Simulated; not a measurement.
# Na2Os: one candidate structure, part 2 of 2

Aim: relax Na2Os from this start, MgGa2 type (P6_3/mmc, No. 194), and see where it ends.

DFT PBE, scalar-relativistic, plane waves, PAW. Earlier steps stand in the parts before.

## (4) Full relaxation (candidate A)

The input, input.yaml:

```yaml
crystal:
  lattice:
    - [5.1601347952, 0.0, 0.0]
    - [-2.5800673976, 4.4688078196, 0.0]
    - [0.0, 0.0, 2.4873019183]
  atoms:
    - { symbol: Na, position: [0.3333333333, 0.6666666667, 0.0] }
    - { symbol: Na, position: [0.6666666667, 0.3333333333, 0.0] }
    - { symbol: Os, position: [0.0, 0.0, 0.5] }
basis:
  ecutwfc: 420
kpoints:
  mp_grid: { grid: [12, 12, 18] }
hamiltonian:
  xc: pbe
scf:
  occupations: { method: gaussian, width: 0.1 }
output:
  forces: true
  stress: true
  eigenvalues: true
relax:
  adjacent_minimum: "off"
  f_tol: 0.01
  max_steps: 80
  cell: { stress_tol: 0.05 }
```

Run with:

```bash
$ dft run input.yaml --threads 1 --pin off --max-ram 2560MiB --backend cpu --events-out ev --progress --plain --runs-dir out
```

What it wrote:

```text
Warning: RAYON_NUM_THREADS=1 ignored (pool sized by the plan → 1); use --threads N
Engine: dft, x86_64-unknown-linux-gnu
Pseudopotentials: kind: paw
Pseudopotential: Na, paw, valence charge 9, recommended cutoff 420 eV (normal), Na.paw
Pseudopotential: Os, paw, valence charge 16, recommended cutoff 420 eV (normal), Os.paw
Functional definition: PBE
  parameter kappa = 0.804
  parameter beta = 0.06672455060314922
  exchange = pbe_x(kappa = kappa, mu = beta*pi^2/3)
  correlation = pbe_c(beta = beta)
Crystal: 3 atoms, lattice volume = 57.356 Å³
Basis set: ecut = 420 eV, 1119 PW (Γ), exchange–correlation on 72×72×36 points (8 copies of the dense FFT grid, shifted against one another)
Bands: 21, of which v1, the nominal top of the filled ones, is band 17 counted from 1 (16 counted from 0)
Symmetry: 24 space group operations
Space group: P6/mmm (ITA 191), of the structure as read, at distance tolerance 3.9e-5 Å
k-points: 190 of 2592
Non-local potential: Na, projectors of the file, l = 0: 3, l = 1: 2, l = 2: 1
Non-local potential: Os, projectors of the file, l = 0: 3, l = 1: 2, l = 2: 2, l = 3: 1
PAW form: soft (Blöchl's): semilocal exchange-correlation on the pseudo side does not see the compensation charge
PAW one-centre angular grid: Na, 110 points (default); XC on 64 Gauss nodes
PAW one-centre angular grid: Os, 590 points (default); XC on 64 Gauss nodes
Initial density: superposition of atomic densities (neutral atoms: chi_scale 0, normalization atom), corrected by the library's trained network
Initial wavefunctions: pseudopotential atomic-orbital guess
Functional: x = pbe(κ = 0.804, μ = 0.2195149727645171), c = pbe(β = 0.06672455060314922)
SCF iter   1: F=—  HF=-14354.902744 eV  |F-HF|=—  |Δ(HF+E_count)|=         —  Δρ=7.60e-3  dr2=8.35e-2  ethr=1.77e-3  ⟨swp⟩=4.8  Hψ=15284  notcnv=0
preconditioner: auto → Kerker (q_TF=auto, 2.501 Å⁻¹)  [metal: Δε(μ)=0.001 eV  Ē_g=5.182 eV  σ=0.100 eV  W_gap=0.00  n_scr=12 (ndim 8)  ℏωp=15.5 eV  f_vac=0.000  D(μ)=3.30/eV (n_scr^D=32)]
SCF iter   2: F=—  HF=-14354.891298 eV  |F-HF|=—  |Δ(HF+E_count)|=   1.14e-2  Δρ=2.97e-3  dr2=1.08e-2  ethr=2.45e-4  ⟨swp⟩=1.0  Hψ=5515  notcnv=0
SCF iter   3: F=—  HF=-14354.889114 eV  |F-HF|=—  |Δ(HF+E_count)|=   2.18e-3  Δρ=1.46e-3  dr2=2.42e-3  ethr=3.18e-5  ⟨swp⟩=1.5  Hψ=4118  notcnv=0
SCF iter   4: F=—  HF=-14354.888471 eV  |F-HF|=—  |Δ(HF+E_count)|=   6.43e-4  Δρ=2.95e-4  dr2=4.99e-5  ethr=7.12e-6  ⟨swp⟩=2.1  Hψ=6322  notcnv=0
SCF iter   5: F=—  HF=-14354.888428 eV  |F-HF|=—  |Δ(HF+E_count)|=   4.33e-5  Δρ=8.72e-5  dr2=6.06e-6  ethr=1.47e-7  ⟨swp⟩=2.2  Hψ=6072  notcnv=0
SCF iter   6: F=—  HF=-14354.888426 eV  |F-HF|=—  |Δ(HF+E_count)|=   1.85e-6  Δρ=3.51e-5  dr2=5.67e-7  ethr=1.78e-8  ⟨swp⟩=2.0  Hψ=6671  notcnv=0
SCF iter   7: F=-14354.888426 eV  HF=-14354.888426 eV  |F-HF|=5.91e-9  |Δ(HF+E_count)|=   8.70e-8  Δρ=8.65e-6  dr2=3.83e-8  ethr=2.94e-10  ⟨swp⟩=5.3  Hψ=17274  notcnv=0
SCF 1 converged in 7 iterations: F = -14354.888426 eV  dr2 = 3.83e-8
relax step   1: F+E_penalty+E_count = -14354.88842583 eV  Δ(F+E_penalty+E_count) = +0.000e0 eV  max|allowed force component| = 4.626e-18 eV/Å  Δτ_max = 0.0000 Å  P = -0.036 GPa  Ω = 57.356 Å³  (7 SCF iters, dr2 threshold 1.00e-7 eV, accepted)
Crystal: 3 atoms, lattice volume = 57.068 Å³
Initial density: handed on by an earlier stage of this run
Initial wavefunctions: those handed on with the density
iter 1 solved again at ethr=3.04e-7 eV; its pass at ethr=3.10e-3 eV (dr2=1.03e-4 eV) is discarded
SCF iter   1: F=—  HF=-14354.888625 eV  |F-HF|=—  |Δ(HF+E_count)|=         —  Δρ=3.48e-4  dr2=1.38e-4  ethr=3.04e-7  ⟨swp⟩=2.3  Hψ=19303  notcnv=0
preconditioner: auto → Kerker (q_TF=auto, 2.503 Å⁻¹)  [metal: Δε(μ)=0.007 eV  Ē_g=5.256 eV  σ=0.100 eV  W_gap=0.04  n_scr=12 (ndim 8)  ℏωp=15.5 eV  f_vac=0.000  D(μ)=3.24/eV (n_scr^D=32)]
SCF iter   2: F=—  HF=-14354.888566 eV  |F-HF|=—  |Δ(HF+E_count)|=   5.89e-5  Δρ=1.31e-4  dr2=1.31e-5  ethr=3.04e-7  ⟨swp⟩=2.0  Hψ=4734  notcnv=0
SCF iter   3: F=—  HF=-14354.888564 eV  |F-HF|=—  |Δ(HF+E_count)|=   2.45e-6  Δρ=6.32e-5  dr2=3.24e-6  ethr=3.84e-8  ⟨swp⟩=1.1  Hψ=4012  notcnv=0
SCF iter   4: F=-14354.888563 eV  HF=-14354.888563 eV  |F-HF|=4.27e-8  |Δ(HF+E_count)|=   8.97e-7  Δρ=1.54e-5  dr2=1.11e-7  ethr=5.80e-10  ⟨swp⟩=2.9  Hψ=15741  notcnv=0
SCF 2 converged in 4 iterations: F = -14354.888563 eV  dr2 = 1.11e-7
relax step   2: F+E_penalty+E_count = -14354.88856308 eV  Δ(F+E_penalty+E_count) = -1.373e-4 eV  max|allowed force component| = 4.626e-18 eV/Å  Δτ_max = 0.0000 Å  P = +0.154 GPa  Ω = 57.068 Å³  energy of the carried Pulay correction = +2.770e-5 eV  (4 SCF iters, dr2 threshold 1.97e-7 eV, accepted)
Crystal: 3 atoms, lattice volume = 57.203 Å³
iter 1 solved again at ethr=6.60e-8 eV; its pass at ethr=3.10e-3 eV (dr2=2.24e-5 eV) is discarded
SCF iter   1: F=—  HF=-14354.888660 eV  |F-HF|=—  |Δ(HF+E_count)|=         —  Δρ=1.72e-4  dr2=3.21e-5  ethr=6.60e-8  ⟨swp⟩=2.2  Hψ=19106  notcnv=0
preconditioner: auto → Kerker (q_TF=auto, 2.502 Å⁻¹)  [metal: Δε(μ)=0.003 eV  Ē_g=5.249 eV  σ=0.100 eV  W_gap=0.01  n_scr=12 (ndim 8)  ℏωp=15.5 eV  f_vac=0.000  D(μ)=3.26/eV (n_scr^D=32)]
SCF iter   2: F=—  HF=-14354.888619 eV  |F-HF|=—  |Δ(HF+E_count)|=   4.16e-5  Δρ=5.19e-5  dr2=1.62e-6  ethr=6.60e-8  ⟨swp⟩=2.0  Hψ=4843  notcnv=0
SCF iter   3: F=—  HF=-14354.888618 eV  |F-HF|=—  |Δ(HF+E_count)|=   2.32e-7  Δρ=2.57e-5  dr2=3.94e-7  ethr=4.76e-9  ⟨swp⟩=1.1  Hψ=4010  notcnv=0
SCF iter   4: F=-14354.888618 eV  HF=-14354.888618 eV  |F-HF|=1.03e-8  |Δ(HF+E_count)|=   7.83e-8  Δρ=6.66e-6  dr2=1.24e-8  ethr=1.90e-10  ⟨swp⟩=2.7  Hψ=16050  notcnv=0
SCF 3 converged in 4 iterations: F = -14354.888618 eV  dr2 = 1.24e-8
relax step   3: F+E_penalty+E_count = -14354.88861837 eV  Δ(F+E_penalty+E_count) = -5.529e-5 eV  max|allowed force component| = 3.855e-18 eV/Å  Δτ_max = 0.0000 Å  P = +0.039 GPa  Ω = 57.203 Å³  energy of the carried Pulay correction = +1.274e-5 eV  (4 SCF iters, dr2 threshold 6.45e-8 eV, accepted)
Crystal: 3 atoms, lattice volume = 57.230 Å³
iter 1 solved again at ethr=4.07e-9 eV; its pass at ethr=3.10e-3 eV (dr2=1.38e-6 eV) is discarded
SCF iter   1: F=—  HF=-14354.888657 eV  |F-HF|=—  |Δ(HF+E_count)|=         —  Δρ=4.13e-5  dr2=1.66e-6  ethr=4.07e-9  ⟨swp⟩=2.2  Hψ=19048  notcnv=0
preconditioner: auto → Kerker (q_TF=auto, 2.502 Å⁻¹)  [metal: Δε(μ)=0.006 eV  Ē_g=5.247 eV  σ=0.100 eV  W_gap=0.03  n_scr=12 (ndim 8)  ℏωp=15.5 eV  f_vac=0.000  D(μ)=3.26/eV (n_scr^D=32)]
SCF iter   2: F=—  HF=-14354.888620 eV  |F-HF|=—  |Δ(HF+E_count)|=   3.63e-5  Δρ=1.27e-5  dr2=6.00e-8  ethr=4.07e-9  ⟨swp⟩=2.0  Hψ=5822  notcnv=0
SCF iter   3: F=-14354.888620 eV  HF=-14354.888620 eV  |F-HF|=4.38e-9  |Δ(HF+E_count)|=  2.44e-10  Δρ=6.31e-6  dr2=1.53e-8  ethr=6.52e-11  ⟨swp⟩=4.2  Hψ=12353  notcnv=0
SCF 4 converged in 3 iterations: F = -14354.888620 eV  dr2 = 1.53e-8
relax step   4: F+E_penalty+E_count = -14354.88862028 eV  Δ(F+E_penalty+E_count) = -1.909e-6 eV  max|allowed force component| = 1.619e-17 eV/Å  Δτ_max = 0.0000 Å  P = -0.000 GPa  Ω = 57.230 Å³  energy of the carried Pulay correction = +8.456e-6 eV  (3 SCF iters, dr2 threshold 2.22e-8 eV, accepted)
Initial wavefunctions: pseudopotential atomic-orbital guess (no wavefunctions were taken with the density)
iter 1 solved again at ethr=1.32e-7 eV; its pass at ethr=3.10e-3 eV (dr2=4.48e-5 eV) is discarded
SCF iter   1: F=—  HF=-14354.888647 eV  |F-HF|=—  |Δ(HF+E_count)|=         —  Δρ=7.94e-6  dr2=3.35e-8  ethr=1.32e-7  ⟨swp⟩=3.0  Hψ=25091  notcnv=0
preconditioner: auto → Kerker (q_TF=auto, 2.502 Å⁻¹)  [metal: Δε(μ)=0.006 eV  Ē_g=5.246 eV  σ=0.100 eV  W_gap=0.03  n_scr=12 (ndim 8)  ℏωp=15.5 eV  f_vac=0.000  D(μ)=3.26/eV (n_scr^D=32)]
SCF iter   2: F=—  HF=-14354.888611 eV  |F-HF|=—  |Δ(HF+E_count)|=   3.53e-5  Δρ=5.14e-6  dr2=6.95e-9  ethr=9.84e-11  ⟨swp⟩=2.2  Hψ=7104  notcnv=0
SCF iter   3: F=—  HF=-14354.888611 eV  |F-HF|=—  |Δ(HF+E_count)|=   1.44e-9  Δρ=2.18e-6  dr2=1.90e-9  ethr=2.04e-11  ⟨swp⟩=2.4  Hψ=5449  notcnv=0
SCF iter   4: F=—  HF=-14354.888611 eV  |F-HF|=—  |Δ(HF+E_count)|=  4.95e-10  Δρ=5.12e-7  dr2=1.92e-10  ethr=5.58e-12  ⟨swp⟩=2.0  Hψ=5526  notcnv=0
SCF iter   5: F=-14354.888611 eV  HF=-14354.888611 eV  |F-HF|=1.46e-11  |Δ(HF+E_count)|=  1.46e-11  Δρ=1.36e-7  dr2=7.81e-12  ethr=1.00e-12  ⟨swp⟩=4.2  Hψ=17732  notcnv=0
SCF 5 converged in 5 iterations: F = -14354.888611 eV  dr2 = 7.81e-12
relax step   5: F+E_penalty+E_count = -14354.88861140 eV  Δ(F+E_penalty+E_count) = +8.876e-6 eV  max|allowed force component| = 1.850e-17 eV/Å  Δτ_max = 0.0000 Å  P = +0.000 GPa  Ω = 57.230 Å³  stress off target by 1.71e-3 GPa  SCF on the basis re-selected at this cell (its energy is not comparable with the rows above)  (5 SCF iters)
basis re-selected at this cell: Δ(F+E_penalty+E_count) = +8.876e-6 eV, ΔP = +0.000 GPa vs the last step (what re-selecting the basis moved, of the pressure what is left beyond the Pulay correction that the steps carried, after the strain that the cell walked since its last selection, with what the two solves' SCF thresholds leave and, on support functions, any second-order correction that the steps lacked; it is no measure of the basis error at this ecutwfc). This SCF's stress stands 1.71e-3 GPa from its target on what of the cell is left free (relax.cell.stress_tol is 5.00e-2 GPa) and its largest allowed force component is 1.85e-17 eV/Å (relax.f_tol is 1.00e-2 eV/Å): within both
SCF converged after 5 iterations
Free energy (F): -14354.888611 eV
Harris-Foulkes:  -14354.888611 eV  (|F-HF|=1.46e-11)
Internal energy: -14354.872325 eV  (E = F + TS)
E sigma→0 (E₀):  -14354.880468 eV
Entropy (-TS):   -0.016286 eV (-5.429 meV/atom)
Fermi energy:    8.754236 eV
--- Per-component energies (eV) ---
  E_band       = -654.323249
  E_kinetic    = 803.067773
  E_local      = -3865.452044  (includes V_loc(G=0)·N_el)
  E_nonlocal   = 230.141321
  E_hartree    = 1424.200698
  E_xc         = -343.063321
  E_vxc        = -381.979422  (∫ρ·V_xc dr)
  E_paw        = -9537.777432  (= ΣΔE_a)
  E_vpaw       = -288.502198  (= ΣTr[D̂ρ^β])
  E_aug_tail   = -0.000120  (compensation charges beyond the density's cutoff)
  E_ewald      = -3065.989201
  E_smearing   = -0.016286  (= −TS)
  E_closure    = 0.000000  (closes the sum)
  Σ components = -14354.888611   (vs F -14354.888611, Δ=0.00e0)
--- Forces (eV/Å), atoms counted from 1 ---
  atom   1  Na     0.00000000     0.00000000     0.00000000
  atom   2  Na    -0.00000000    -0.00000000    -0.00000000
  atom   3  Os    -0.00000000    -0.00000000     0.00000000
  max |Σ_I F_I| component: 1.73e-18 eV/Å
--- Stress (GPa, compression-positive) ---
       -0.000514      -0.000000      -0.000000
        0.000000      -0.000514      -0.000000
       -0.000000      -0.000000       0.001710
  P = ⅓ Tr σ = 0.0002 GPa (0.002 kbar)
--- Band table (eV; the first three rows and the last of 190) ---
  k-point 0: bands = ["-76.3857", "-43.3646", "-43.3448", "-35.6616", "-35.6616", "-35.4972", "-15.2976", "-15.2976", "-15.1808", "-15.1808", "-15.0463", "-15.0311", "2.7243", "4.8599", "7.1701", "7.1701", "10.9599", "10.9599", "10.9898", "10.9898", "13.9781"]
  k-point 1: bands = ["-76.3827", "-43.3620", "-43.3422", "-35.6575", "-35.6575", "-35.5367", "-15.2946", "-15.2946", "-15.1784", "-15.1784", "-15.0665", "-15.0502", "2.8821", "4.9668", "7.2086", "7.2086", "10.1829", "10.1829", "11.7145", "11.7145", "14.0367"]
  k-point 2: bands = ["-76.3743", "-43.3546", "-43.3350", "-35.6497", "-35.6457", "-35.6457", "-15.2857", "-15.2857", "-15.1713", "-15.1713", "-15.1243", "-15.1049", "3.3287", "5.3009", "7.3215", "7.3215", "9.3560", "9.3560", "12.4081", "12.4081", "14.2109"]
  k-point 189: bands = ["-76.2876", "-43.2693", "-43.2693", "-36.7282", "-35.5239", "-35.5239", "-15.6688", "-15.6688", "-15.2085", "-15.1477", "-15.1477", "-15.0856", "5.5939", "5.5939", "8.7716", "8.8736", "8.8736", "12.0141", "12.7909", "12.7909", "16.2499"]
--- Relaxed structure (4 steps of the walk, 4 accepted, 1 SCFs on fresh bases) ---
  F+E_penalty+E_count = -14354.88861140 eV   max|allowed force component| = 1.850e-17 eV/Å   (the final SCF, on the basis selected at the relaxed cell)
  cell:  # Å, volume = 57.2298 Å³
    - [5.151173480938949, -4.123137059384462e-33, 0.0]
    - [-2.5755867404694746, 4.461047093793845, 0.0]
    - [0.0, 0.0, 2.490456535232809]
  atoms:
    - { symbol: Na, position: [0.33333333333333326, 0.6666666666666665, 0.0] }
    - { symbol: Na, position: [0.6666666666666665, 0.33333333333333326, 0.0] }
    - { symbol: Os, position: [9.876050341603203e-36, 5.2375039550959124e-36, 0.5] }
```

Run time: 26 s. Hardware: 1 thread of Intel Xeon 6975P-C (Granite Rapids), shared host; peak memory 0.51 GiB.

Step by step:

| step | energy from step 1 (eV/cell) | largest force component (eV/Å) | pressure (GPa) | volume (Å³) |
| --- | --- | --- | --- | --- |
| 1 | 0.0000 | 0.0000 | -0.04 | 57.36 |
| 2 | -0.0001 | 0.0000 | 0.15 | 57.07 |
| 3 | -0.0002 | 0.0000 | 0.04 | 57.20 |
| 4 | -0.0002 | 0.0000 | 0.00 | 57.23 |
| 5 | -0.0002 | 0.0000 | 0.00 | 57.23 |

Step 1 is the start. Step 5 repeats the geometry before it on a plane-wave basis chosen anew for that cell, so its energy need not be comparable with the rows above.

|  | before | after | change |
| --- | --- | --- | --- |
| a (Å) | 5.160 | 5.151 | -0.2 % |
| b (Å) | 5.160 | 5.151 | -0.2 % |
| c (Å) | 2.487 | 2.490 | +0.1 % |
| volume (Å³/atom) | 19.12 | 19.08 | -0.2 % |
| shortest distance (Å) | 2.487 | 2.490 | +0.1 % |
| space group (0.01 Å) | P6/mmm | P6/mmm | same |

The run keeps the 24 symmetry operations of the start, so it could not have lowered the symmetry.

## (5) Ranking

The summary covers parts 1 to 2. Changes of volume or cell count from the first structure of part 1.

Formation energies count from the elements, computed with the same settings in runs not shown here.

Rows marked E are candidates relaxed earlier by the same steps.

```
candidate                                    start  space group at the end  atoms  volume (Å³/atom)  energy above the lowest (meV/atom)  gap on the mesh (eV)  formation energy (eV/atom)
       E1  2H molybdenite type (P6_3/mmc, No. 194)                P6_3/mmc      6             18.86                                 0.0                  0.00                      +0.712
       E2              AlB2 type (P6/mmm, No. 191)                  P6/mmm      3             19.08                               120.8                  0.00                      +0.833
        A           MgGa2 type (P6_3/mmc, No. 194)                  P6/mmm      3             19.08                               120.8                  0.00                      +0.833
```

The lowest is E1, in P6_3/mmc; E2 follows 121 meV/atom higher. Other structures, not tried here, may lie lower. Candidate A ended in another space group than at the start: P6_3/mmc to P6/mmm. The lowest formation energy here, +0.71 eV/atom, is positive, so the elements lie lower than the structures tried; another structure of the compound can lie lower. The runs treat Os without spin-orbit coupling.
